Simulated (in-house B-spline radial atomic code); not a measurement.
# Mc⁵⁴⁺: binding energies from hole states

Aim: binding energies of the shells of Mc⁵⁴⁺, from runs with electrons taken out, set against the orbital energies of the parent.

Program: in-house B-spline radial atomic code version 1. Level of theory: Dirac-Hartree-Fock, average of configuration, Fermi nucleus, basis-set limit. These are calculated values, not measurements, unless marked.

### Step 1. Starting point

- element: moscovium (Z = 115)
- charge: +54
- electrons: 61
- configuration: [Kr] 4d10 4f14 5s1
- Hamiltonian: Dirac-Coulomb
- nucleus: Fermi, rms radius 6.104 fm

Outer shells as boxes (Hund's rule):

[Kr] 4d10 4f14 5s1
```
[Kr] core
4d [↑↓][↑↓][↑↓][↑↓][↑↓]
4f [↑↓][↑↓][↑↓][↑↓][↑↓][↑↓][↑↓]
5s [↑ ]
```

The boxes draw the filling by Hund's rule, which heavy ions in jj coupling don't follow; these runs average over all states of the configuration.

The configuration is taken from the isoelectronic series, and need not be the lowest at this charge.

Settings, as recorded:

```ini
Z = 115
electrons = 61.0
configuration = [Kr] 4d10 4f14 5s1
hamiltonian = dirac
method = hf
spin_polarised = False
nucleus = fermi
rms_radius = 6.103572572549927
mass_number = 290
atomic_mass = 290.196235
speed_of_light = 137.035999084
```

This reference run was done before. Its total energy is -49132.868658 hartree, and its levels are (the highest eight at most):

```tsv
orbital	occupation	energy (eV)	<r> (bohr)
4s1/2	2	-5595.51	0.2159
4p1/2	2	-5337.36	0.2109
4p3/2	4	-4404.04	0.2517
4d3/2	4	-4004.40	0.2416
4d5/2	6	-3854.26	0.2521
4f5/2	6	-3341.62	0.2293
4f7/2	8	-3296.39	0.2341
5s1/2	1	-2865.16	0.3970
```

### Step 2. The 3p3/2 hole

In configurations, a minus sign after the shell means j = l − 1/2 and a plus sign j = l + 1/2; the count of electrons follows.

Settings: those of step 1 with these lines changed.

```diff
@@ -1,4 +1,4 @@
 Z = 115
-electrons = 61.0
-configuration = [Kr] 4d10 4f14 5s1
+electrons = 60.0
+configuration = 1s2 2s2 2p6 3s2 3p-2 3p+3 3d10 4s2 4p6 4d10 4f14 5s1
 hamiltonian = dirac
```

The program writes no log. Results of the run, from its result record (rounded, main fields):

```text
status: converged
iterations: 8
energy [hartree]: {"total": -48754.7787703, "kinetic": 72607.119183, "nuclear": -131983.087205, "coulomb": 11221.5836207, "exact_exchange": -600.394368839}
breit [hartree]: {"gaunt": 95.56099, "retardation": -9.3803, "frequency_dependence": -2.689819}
qed [hartree]: {"uehling": -37.93895, "wichmann_kroll": 2.426808}
recoil [hartree]: 0.04364621
orbitals [hartree, bohr; first row names the columns]:
  - ["name", "occ", "eps", "<r>"]
  - ["1s1/2", 2.0, -7704.4355, 0.0093161]
  - ["2s1/2", 2.0, -1669.5243, 0.038128]
  - ["2p1/2", 2.0, -1631.5112, 0.029302]
  - ["2p3/2", 4.0, -1165.0514, 0.043229]
  - ["3s1/2", 2.0, -518.25273, 0.10119]
  - ["3p1/2", 2.0, -499.89863, 0.093214]
  - ["3p3/2", 3.0, -384.81376, 0.11787]
  - ["3d3/2", 4.0, -355.45764, 0.10004]
  - ["3d5/2", 6.0, -336.20784, 0.10653]
  - ["4s1/2", 2.0, -209.90059, 0.21481]
  - ["4p1/2", 2.0, -200.53866, 0.20963]
  - ["4p3/2", 4.0, -165.65844, 0.24974]
  - ["4d3/2", 4.0, -151.18212, 0.23947]
  - ["4d5/2", 6.0, -145.53069, 0.24995]
  - ["4f5/2", 6.0, -126.95274, 0.22641]
  - ["4f7/2", 8.0, -125.17837, 0.23133]
  - ["5s1/2", 1.0, -108.05205, 0.39372]
sum_r [bohr^k]: {"-1": 1148.858, "1": 10.01638, "2": 2.428752}
energy_minus_base [hartree]: 378.089888
```

Run time: 0.57 s. Hardware: 1 thread, shared host.

energy_minus_base is the energy less that of the reference run.

### Step 3. The 3d3/2 hole

Settings: those of step 2 with these lines changed.

```diff
@@ -2,3 +2,3 @@
 electrons = 60.0
-configuration = 1s2 2s2 2p6 3s2 3p-2 3p+3 3d10 4s2 4p6 4d10 4f14 5s1
+configuration = 1s2 2s2 2p6 3s2 3p6 3d-3 3d+6 4s2 4p6 4d10 4f14 5s1
 hamiltonian = dirac
```

Results of the run:

```text
status: converged
iterations: 8
energy [hartree]: {"total": -48784.681499, "kinetic": 72643.9404384, "nuclear": -132029.415117, "coulomb": 11201.948365, "exact_exchange": -601.155185342}
breit [hartree]: {"gaunt": 95.78142, "retardation": -9.461447, "frequency_dependence": -2.8374}
qed [hartree]: {"uehling": -37.94164, "wichmann_kroll": 2.427386}
recoil [hartree]: 0.04405855
orbitals [hartree, bohr; first row names the columns]:
  - ["name", "occ", "eps", "<r>"]
  - ["1s1/2", 2.0, -7704.3422, 0.0093167]
  - ["2s1/2", 2.0, -1670.4468, 0.038129]
  - ["2p1/2", 2.0, -1631.9158, 0.029303]
  - ["2p3/2", 4.0, -1166.2455, 0.0432]
  - ["3s1/2", 2.0, -519.24277, 0.10115]
  - ["3p1/2", 2.0, -499.97394, 0.093178]
  - ["3p3/2", 4.0, -385.21439, 0.11747]
  - ["3d3/2", 3.0, -356.09144, 0.10035]
  - ["3d5/2", 6.0, -337.14509, 0.10641]
  - ["4s1/2", 2.0, -210.04304, 0.21466]
  - ["4p1/2", 2.0, -200.60892, 0.20954]
  - ["4p3/2", 4.0, -165.82007, 0.24983]
  - ["4d3/2", 4.0, -151.19277, 0.23905]
  - ["4d5/2", 6.0, -145.66222, 0.2497]
  - ["4f5/2", 6.0, -126.88566, 0.2265]
  - ["4f7/2", 8.0, -125.29038, 0.23099]
  - ["5s1/2", 1.0, -108.09555, 0.39358]
sum_r [bohr^k]: {"-1": 1149.26, "1": 10.02694, "2": 2.429864}
energy_minus_base [hartree]: 348.187159
```

Wall time 0.54 s (1 thread, shared host).

### Step 4. The 3d5/2 hole

Settings: those of step 3 with these lines changed.

```diff
@@ -2,3 +2,3 @@
 electrons = 60.0
-configuration = 1s2 2s2 2p6 3s2 3p6 3d-3 3d+6 4s2 4p6 4d10 4f14 5s1
+configuration = 1s2 2s2 2p6 3s2 3p6 3d-4 3d+5 4s2 4p6 4d10 4f14 5s1
 hamiltonian = dirac
```

Results of the run:

```text
status: converged
iterations: 8
energy [hartree]: {"total": -48803.4621336, "kinetic": 72701.9283279, "nuclear": -132116.766721, "coulomb": 11213.0902305, "exact_exchange": -601.713971274}
breit [hartree]: {"gaunt": 96.04335, "retardation": -9.466318, "frequency_dependence": -2.824015}
qed [hartree]: {"uehling": -37.93898, "wichmann_kroll": 2.427231}
recoil [hartree]: 0.04400522
orbitals [hartree, bohr; first row names the columns]:
  - ["name", "occ", "eps", "<r>"]
  - ["1s1/2", 2.0, -7703.5648, 0.0093167]
  - ["2s1/2", 2.0, -1669.8208, 0.038133]
  - ["2p1/2", 2.0, -1631.4716, 0.029314]
  - ["2p3/2", 4.0, -1165.4465, 0.043199]
  - ["3s1/2", 2.0, -519.02961, 0.10117]
  - ["3p1/2", 2.0, -500.38629, 0.093192]
  - ["3p3/2", 4.0, -384.80698, 0.11753]
  - ["3d3/2", 4.0, -355.98784, 0.099963]
  - ["3d5/2", 5.0, -336.87117, 0.10691]
  - ["4s1/2", 2.0, -209.99773, 0.21471]
  - ["4p1/2", 2.0, -200.61535, 0.20955]
  - ["4p3/2", 4.0, -165.7651, 0.2499]
  - ["4d3/2", 4.0, -151.26293, 0.23934]
  - ["4d5/2", 6.0, -145.55772, 0.24947]
  - ["4f5/2", 6.0, -127.00965, 0.22623]
  - ["4f7/2", 8.0, -125.17446, 0.23129]
  - ["5s1/2", 1.0, -108.08043, 0.39363]
sum_r [bohr^k]: {"-1": 1150.02, "1": 10.02324, "2": 2.429718}
energy_minus_base [hartree]: 329.406525
```

It took 0.51 s on 1 thread, shared host.

### Step 5. The 4s hole

Settings: those of step 4 with these lines changed.

```diff
@@ -2,3 +2,3 @@
 electrons = 60.0
-configuration = 1s2 2s2 2p6 3s2 3p6 3d-4 3d+5 4s2 4p6 4d10 4f14 5s1
+configuration = 1s2 2s2 2p6 3s2 3p6 3d10 4s1 4p6 4d10 4f14 5s1
 hamiltonian = dirac
```

Results of the run:

```text
status: converged
iterations: 16
energy [hartree]: {"total": -48927.5151372, "kinetic": 72667.7095912, "nuclear": -132299.722801, "coulomb": 11310.114709, "exact_exchange": -605.616636664}
breit [hartree]: {"gaunt": 96.30451, "retardation": -9.518046, "frequency_dependence": -2.842474}
qed [hartree]: {"uehling": -37.72178, "wichmann_kroll": 2.414738}
recoil [hartree]: 0.04345512
orbitals [hartree, bohr; first row names the columns]:
  - ["name", "occ", "eps", "<r>"]
  - ["1s1/2", 2.0, -7700.4936, 0.0093165]
  - ["2s1/2", 2.0, -1666.1686, 0.038141]
  - ["2p1/2", 2.0, -1627.9096, 0.029312]
  - ["2p3/2", 4.0, -1162.0391, 0.043218]
  - ["3s1/2", 2.0, -516.61212, 0.10143]
  - ["3p1/2", 2.0, -497.76423, 0.093374]
  - ["3p3/2", 4.0, -383.02064, 0.11777]
  - ["3d3/2", 4.0, -353.40568, 0.10029]
  - ["3d5/2", 6.0, -334.51563, 0.10682]
  - ["4s1/2", 1.0, -195.88517, 0.19965]
  - ["4p1/2", 2.0, -199.51129, 0.21025]
  - ["4p3/2", 4.0, -164.98212, 0.25086]
  - ["4d3/2", 4.0, -150.55999, 0.24039]
  - ["4d5/2", 6.0, -144.97606, 0.25085]
  - ["4f5/2", 6.0, -126.37589, 0.22766]
  - ["4f7/2", 8.0, -124.68299, 0.23245]
  - ["5s1/2", 1.0, -121.51355, 0.40975]
sum_r [bohr^k]: {"-1": 1151.603, "1": 9.954819, "2": 2.410373}
energy_minus_base [hartree]: 205.353521
```

Run time: 0.93 s. Hardware: 1 thread, shared host.

### Step 6. The 4p1/2 hole

Settings: those of step 5 with these lines changed.

```diff
@@ -2,3 +2,3 @@
 electrons = 60.0
-configuration = 1s2 2s2 2p6 3s2 3p6 3d10 4s1 4p6 4d10 4f14 5s1
+configuration = 1s2 2s2 2p6 3s2 3p6 3d10 4s2 4p-1 4p+4 4d10 4f14 5s1
 hamiltonian = dirac
```

Results of the run:

```text
status: converged
iterations: 8
energy [hartree]: {"total": -48936.9276645, "kinetic": 72677.1881782, "nuclear": -132313.057387, "coulomb": 11305.1217256, "exact_exchange": -606.180181309}
breit [hartree]: {"gaunt": 96.08415, "retardation": -9.511813, "frequency_dependence": -2.859654}
qed [hartree]: {"uehling": -37.85403, "wichmann_kroll": 2.420886}
recoil [hartree]: 0.04408103
orbitals [hartree, bohr; first row names the columns]:
  - ["name", "occ", "eps", "<r>"]
  - ["1s1/2", 2.0, -7701.0688, 0.0093161]
  - ["2s1/2", 2.0, -1666.4963, 0.038135]
  - ["2p1/2", 2.0, -1627.9928, 0.029316]
  - ["2p3/2", 4.0, -1162.2494, 0.043215]
  - ["3s1/2", 2.0, -516.86265, 0.10133]
  - ["3p1/2", 2.0, -497.69724, 0.093452]
  - ["3p3/2", 4.0, -383.14445, 0.11778]
  - ["3d3/2", 4.0, -353.45865, 0.10027]
  - ["3d5/2", 6.0, -334.61939, 0.10682]
  - ["4s1/2", 2.0, -208.99862, 0.21534]
  - ["4p1/2", 1.0, -200.01139, 0.2101]
  - ["4p3/2", 4.0, -165.22137, 0.25065]
  - ["4d3/2", 4.0, -150.36682, 0.24054]
  - ["4d5/2", 6.0, -145.07853, 0.25074]
  - ["4f5/2", 6.0, -126.32796, 0.22763]
  - ["4f7/2", 8.0, -124.74489, 0.23238]
  - ["5s1/2", 1.0, -107.86478, 0.39432]
sum_r [bohr^k]: {"-1": 1151.725, "1": 9.958123, "2": 2.411483}
energy_minus_base [hartree]: 195.940994
```

It took 0.57 s on 1 thread, shared host.

Radial density 4πr²n(r) and radial functions P(r) = rR(r):

```tsv
r (bohr)	4πr²n	4p3/2	5s1/2
0.000971	85.59	0.0145	0.3715
0.00142	119.1	0.0282	0.4241
0.00208	157.1	0.0542	0.4623
0.00305	192.7	0.1025	0.4667
0.00448	213.9	0.1889	0.4084
0.00656	209.6	0.3321	0.2554
0.00961	185.9	0.5484	-0.0125
0.0141	176.0	0.8202	-0.3603
0.0206	206.7	1.0333	-0.6289
0.0302	232.3	0.9363	-0.5424
0.0443	199.3	0.2257	0.0924
0.0649	204.6	-0.9422	0.8383
0.0951	229.2	-1.4138	0.5632
0.139	161.3	0.0041	-0.8441
0.204	168.2	2.0533	-0.9845
0.299	100.3	2.0284	1.1252
0.439	15.61	0.6628	1.8909
0.643	0.5776	0.0608	0.6314
0.942	0.001980	0.0010	0.0429
1.38	1.140e-07	0.0000	0.0003
```

Clear maxima of the radial density (full grid of the record): 0.0054, 0.030, 0.095, 0.20 bohr.

X-ray form factor of the spherical density:

```tsv
sinθ/λ (1/Å)	f (electrons)
0	60.000
0.1	59.823
0.2	59.295
0.3	58.432
0.4	57.254
0.6	54.081
0.8	50.075
1	45.577
1.4	36.385
1.8	28.456
2.5	19.461
4	12.448
6	7.734
```

### Step 7. The 4p3/2 hole

Settings: those of step 6 with these lines changed.

```diff
@@ -2,3 +2,3 @@
 electrons = 60.0
-configuration = 1s2 2s2 2p6 3s2 3p6 3d10 4s2 4p-1 4p+4 4d10 4f14 5s1
+configuration = 1s2 2s2 2p6 3s2 3p6 3d10 4s2 4p-2 4p+3 4d10 4f14 5s1
 hamiltonian = dirac
```

Results of the run:

```text
status: converged
iterations: 8
energy [hartree]: {"total": -48971.1487406, "kinetic": 72839.6094808, "nuclear": -132535.136579, "coulomb": 11332.1592311, "exact_exchange": -607.780873895}
breit [hartree]: {"gaunt": 96.4193, "retardation": -9.51775, "frequency_dependence": -2.789705}
qed [hartree]: {"uehling": -37.92537, "wichmann_kroll": 2.426232}
recoil [hartree]: 0.04356571
orbitals [hartree, bohr; first row names the columns]:
  - ["name", "occ", "eps", "<r>"]
  - ["1s1/2", 2.0, -7699.724, 0.0093165]
  - ["2s1/2", 2.0, -1665.7212, 0.038139]
  - ["2p1/2", 2.0, -1627.3561, 0.029314]
  - ["2p3/2", 4.0, -1161.4836, 0.043223]
  - ["3s1/2", 2.0, -516.28132, 0.10136]
  - ["3p1/2", 2.0, -497.32753, 0.093384]
  - ["3p3/2", 4.0, -382.55794, 0.11793]
  - ["3d3/2", 4.0, -352.96683, 0.10032]
  - ["3d5/2", 6.0, -334.06712, 0.10685]
  - ["4s1/2", 2.0, -208.76796, 0.21535]
  - ["4p1/2", 2.0, -199.5177, 0.21033]
  - ["4p3/2", 3.0, -165.04416, 0.25074]
  - ["4d3/2", 4.0, -150.39956, 0.24057]
  - ["4d5/2", 6.0, -144.68948, 0.25106]
  - ["4f5/2", 6.0, -126.15131, 0.22801]
  - ["4f7/2", 8.0, -124.42444, 0.23278]
  - ["5s1/2", 1.0, -107.77165, 0.39472]
sum_r [bohr^k]: {"-1": 1153.658, "1": 9.927247, "2": 2.395782}
energy_minus_base [hartree]: 161.719918
```

It took 0.66 s on 1 thread, shared host.

### Step 8. Binding energies

| hole | ΔSCF (eV) | −ε of the parent (eV) | −ε less ΔSCF (eV) |
| --- | --- | --- | --- |
| 3p3/2 | 10288.3 | 10306.7 | 18.30 |
| 3d3/2 | 9474.66 | 9496.99 | 22.33 |
| 3d5/2 | 8963.61 | 8984.17 | 20.56 |
| 4s | 5587.95 | 5595.51 | 7.56 |
| 4p1/2 | 5331.83 | 5337.36 | 5.54 |
| 4p3/2 | 4400.62 | 4404.04 | 3.42 |

**Reading.** Koopmans' values overshoot, as they freeze the orbitals; relaxation lowers the cost by 18.3 eV for 3p3/2 and 3.42 eV for 4p3/2. The spin-orbit splitting of the 3d hole is 511.05 eV. Two partly filled shells share a symmetry and can mix in the average, which may lower the energy, in these hole states: 4s. Values are for the free ion, measured from the vacuum level.
